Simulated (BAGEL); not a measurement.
# One shape, several levels: PBr3 (phosphorus tribromide)

Wanted: a comparison of 3 runs (HF/STO-3G, HF/cc-pVDZ, HF/6-31G*) of PBr3 (phosphorus tribromide). 

The calculation is run with BAGEL 1.2.2.

2 further runs of the same task are left out: 2 set aside as unsound or not needed. Runs told in other sessions of the task aren't counted.

### Step 1. Starting point

PBr3 has 4 atoms, charge 0, and is taken as a singlet. As SMILES, `BrP(Br)Br`. One bond was lengthened or shortened from a relaxed shape.

Bond lengths: Br1–P2 2.223 Å, P2–Br3 2.556 Å, P2–Br4 2.223 Å. Angles: Br1–P2–Br3 101.3°, Br1–P2–Br4 101.3°, Br3–P2–Br4 101.3°.

### Step 2. The energy at HF/STO-3G (density fitting with cc-pvqz-jkfit) (run 1)

input.json

```json
{ "bagel": [

{
  "title": "molecule",
  "basis": "sto-3g",
  "df_basis": "cc-pvqz-jkfit",
  "angstrom": true,
  "geometry": [
    { "atom": "Br", "xyz": [   -0.473550,    0.617395,    2.006586 ] },
    { "atom": "P", "xyz": [   -0.914480,   -0.248905,    0.007566 ] },
    { "atom": "Br", "xyz": [    1.282150,   -1.446880,   -0.516700 ] },
    { "atom": "Br", "xyz": [   -0.753710,    1.547175,   -1.292274 ] }
  ]
},
{
  "title": "hf"
},
{
  "title": "print",
  "file": "orbitals.molden",
  "orbitals": true
}

]}
```

On the command line:

```sh
$ BAGEL_NUM_THREADS=1 BAGEL input.json > input.out
```

What it wrote:

```text
* using 1 threads per process

  ===============================================================
  ===============================================================

  *** Geometry ***

  { "atom" : "Br", "xyz" : [     -0.894880,      1.166707,      3.791898 ] },
  { "atom" : "P", "xyz" : [     -1.728117,     -0.470362,      0.014298 ] },
  { "atom" : "Br", "xyz" : [      2.422912,     -2.734207,     -0.976421 ] },
  { "atom" : "Br", "xyz" : [     -1.424305,      2.923737,     -2.442044 ] },

  Number of auxiliary basis functions:      802

  Since a DF basis is specified, we compute 2- and 3-index integrals:
    o Being stored without compression. Storage requirement is 0.025 GB

  Number of basis functions:       63
  Number of electrons      :      120

    * METHOD: MOLECULE                             0.61

  *** RHF ***

  === Nuclear Repulsion ===
   897.2832781685

      * DIIS with orbital gradients will be used.

  === RHF iteration (sto-3g) ===
      0      -7970.73119599          0.00952052           0.25
      1      -7970.88499070          0.00553188           0.24
      2      -7970.93549443          0.00042872           0.24
      3      -7970.93659305          0.00014363           0.24
      4      -7970.93672724          0.00003544           0.24
      5      -7970.93673433          0.00000631           0.24
      6      -7970.93673457          0.00000152           0.24
      7      -7970.93673459          0.00000051           0.24
      8      -7970.93673459          0.00000013           0.24
      9      -7970.93673459          0.00000006           0.24
     10      -7970.93673459          0.00000002           0.24
     11      -7970.93673459          0.00000001           0.24
    * SCF iteration converged.

    * Permanent dipole moment:
           (    0.752203,     0.028798,    -0.055897) a.u.

    * METHOD: HF                                   3.19

    * METHOD: PRINT                                0.01

  ===============================================================
```

Wall time 4.2 s (1 thread of Arm Neoverse V1, shared host); peak memory 0.19 GiB.

### Step 3. A single-point energy at HF/cc-pVDZ (density fitting with cc-pvqz-jkfit) (run 2)

calc.json

```json
{ "bagel": [

{
  "title": "molecule",
  "basis": "cc-pvdz.json",
  "df_basis": "cc-pvqz-jkfit",
  "angstrom": true,
  "geometry": [
    { "atom": "Br", "xyz": [      -0.473550,       0.617395,       2.006586 ] },
    { "atom": "P", "xyz": [      -0.914480,      -0.248905,       0.007566 ] },
    { "atom": "Br", "xyz": [       1.282150,      -1.446880,      -0.516700 ] },
    { "atom": "Br", "xyz": [      -0.753710,       1.547175,      -1.292274 ] }
  ]
},

{
  "title": "hf",
  "charge": 0
},

{
  "title": "print",
  "file": "orbitals.molden",
  "orbitals": true
}

]}
```

The basis set cc-pVDZ is read from a file made from the Basis Set Exchange's data (not shown).

On the command line:

```sh
$ BAGEL_NUM_THREADS=1 BAGEL calc.json > calc.out
```

What it wrote:

```text
* using 1 threads per process

  ===============================================================
  ===============================================================

  *** Geometry ***

  { "atom" : "Br", "xyz" : [     -0.894880,      1.166707,      3.791898 ] },
  { "atom" : "P", "xyz" : [     -1.728117,     -0.470362,      0.014298 ] },
  { "atom" : "Br", "xyz" : [      2.422912,     -2.734207,     -0.976421 ] },
  { "atom" : "Br", "xyz" : [     -1.424305,      2.923737,     -2.442044 ] },

  Number of auxiliary basis functions:      802

  Since a DF basis is specified, we compute 2- and 3-index integrals:
    o Being stored without compression. Storage requirement is 0.063 GB

  Number of basis functions:       99
  Number of electrons      :      120

    * METHOD: MOLECULE                             0.82

  *** RHF ***

  === Nuclear Repulsion ===
   897.2832781685

      * DIIS with orbital gradients will be used.

  === RHF iteration (cc-pvdz.json) ===
      0      -8057.76542909          0.01151555           0.45
      1      -8057.83413098          0.00947226           0.45
      2      -8057.93175432          0.00089717           0.45
      3      -8057.93467280          0.00024116           0.45
      4      -8057.93503613          0.00010044           0.45
      5      -8057.93509435          0.00002935           0.45
      6      -8057.93509804          0.00000721           0.45
      7      -8057.93509821          0.00000313           0.46
      8      -8057.93509826          0.00000152           0.45
      9      -8057.93509828          0.00000045           0.46
     10      -8057.93509828          0.00000019           0.45
     11      -8057.93509828          0.00000008           0.46
     12      -8057.93509828          0.00000004           0.46
     13      -8057.93509828          0.00000001           0.46
     14      -8057.93509828          0.00000000           0.45
    * SCF iteration converged.

    * Permanent dipole moment:
           (    0.766804,    -0.317457,    -0.154780) a.u.

    * METHOD: HF                                   7.37

    * METHOD: PRINT                                0.03

  ===============================================================
```

Run time: 8.4 s. Hardware: 1 thread of Arm Neoverse V1, shared host; peak memory 0.3 GiB.

### Step 4. A single-point energy at HF/6-31G(d) (density fitting with cc-pvqz-jkfit, spherical functions) (run 3)

input.json

```json
{ "bagel": [

{
  "title": "molecule",
  "basis": "6-31gs.json",
  "df_basis": "cc-pvqz-jkfit",
  "angstrom": true,
  "geometry": [
    { "atom": "Br", "xyz": [      -0.473550,       0.617395,       2.006586 ] },
    { "atom": "P", "xyz": [      -0.914480,      -0.248905,       0.007566 ] },
    { "atom": "Br", "xyz": [       1.282150,      -1.446880,      -0.516700 ] },
    { "atom": "Br", "xyz": [      -0.753710,       1.547175,      -1.292274 ] }
  ]
},

{ "title": "hf" },

{ "title": "print", "file": "orbitals.molden", "orbitals": true }

]}
```

The basis set 6-31G* is read from a file made from the Basis Set Exchange's data (not shown).

On the command line:

```sh
$ BAGEL_NUM_THREADS=1 BAGEL input.json > input.out
```

What it wrote:

```text
* using 1 threads per process

  ===============================================================
  ===============================================================

  *** Geometry ***

  { "atom" : "Br", "xyz" : [     -0.894880,      1.166707,      3.791898 ] },
  { "atom" : "P", "xyz" : [     -1.728117,     -0.470362,      0.014298 ] },
  { "atom" : "Br", "xyz" : [      2.422912,     -2.734207,     -0.976421 ] },
  { "atom" : "Br", "xyz" : [     -1.424305,      2.923737,     -2.442044 ] },

  Number of auxiliary basis functions:      802

  Since a DF basis is specified, we compute 2- and 3-index integrals:
    o Being stored without compression. Storage requirement is 0.083 GB

  Number of basis functions:      114
  Number of electrons      :      120

    * METHOD: MOLECULE                             0.95

  *** RHF ***

  === Nuclear Repulsion ===
   897.2832781685

      * DIIS with orbital gradients will be used.

  === RHF iteration (6-31gs.json) ===
      0      -8056.94191978          0.00774077           0.51
      1      -8056.99970079          0.00608403           0.52
      2      -8057.05383086          0.00070710           0.52
      3      -8057.05681358          0.00020768           0.52
      4      -8057.05721951          0.00008061           0.53
      5      -8057.05727271          0.00002941           0.52
      6      -8057.05727798          0.00000720           0.52
      7      -8057.05727833          0.00000281           0.52
      8      -8057.05727839          0.00000115           0.52
      9      -8057.05727840          0.00000043           0.52
     10      -8057.05727840          0.00000018           0.52
     11      -8057.05727840          0.00000009           0.52
     12      -8057.05727840          0.00000004           0.52
     13      -8057.05727840          0.00000001           0.52
     14      -8057.05727840          0.00000001           0.52
    * SCF iteration converged.

    * Permanent dipole moment:
           (    0.789991,    -0.291454,    -0.149418) a.u.

    * METHOD: HF                                   8.45

    * METHOD: PRINT                                0.03

  ===============================================================
```

It took 9.6 s on 1 thread of Arm Neoverse V1, shared host; peak memory 0.35 GiB.

### Step 5. All runs side by side

```tsv
run	level	energy (Eh)	dipole moment (D)	HOMO energy (eV)	LUMO energy (eV)	wall time
1	HF/STO-3G (density fitting with cc-pvqz-jkfit)	-7970.936735	1.92	-7.73	3.45	4.2 s
2	HF/cc-pVDZ (density fitting with cc-pvqz-jkfit)	-8057.935098	2.15	-10.54	-0.12	8.4 s
3	HF/6-31G* (density fitting with cc-pvqz-jkfit, spherical functions)	-8057.057278	2.17	-10.67	-0.38	9.6 s
```

### Step 6. What came out

| quantity | value |
| --- | --- |
| run 3: total energy | -8057.05728 Eh |
| run 3: dipole moment | 2.17 D |
| run 3: HOMO energy | -10.67 eV |
| run 3: LUMO energy | -0.38 eV |
| run 3: HOMO–LUMO gap | 10.28 eV |

**Reading.** The dipole moment (its size) runs from 1.92 D (HF/STO-3G) to 2.17 D (HF/6-31G*). The HOMO–LUMO gap runs from 10.28 eV (HF/6-31G*) to 11.18 eV (HF/STO-3G). In run 1 the basis is minimal, so the values are rough. All runs together took 22 s, the longest 9.6 s.
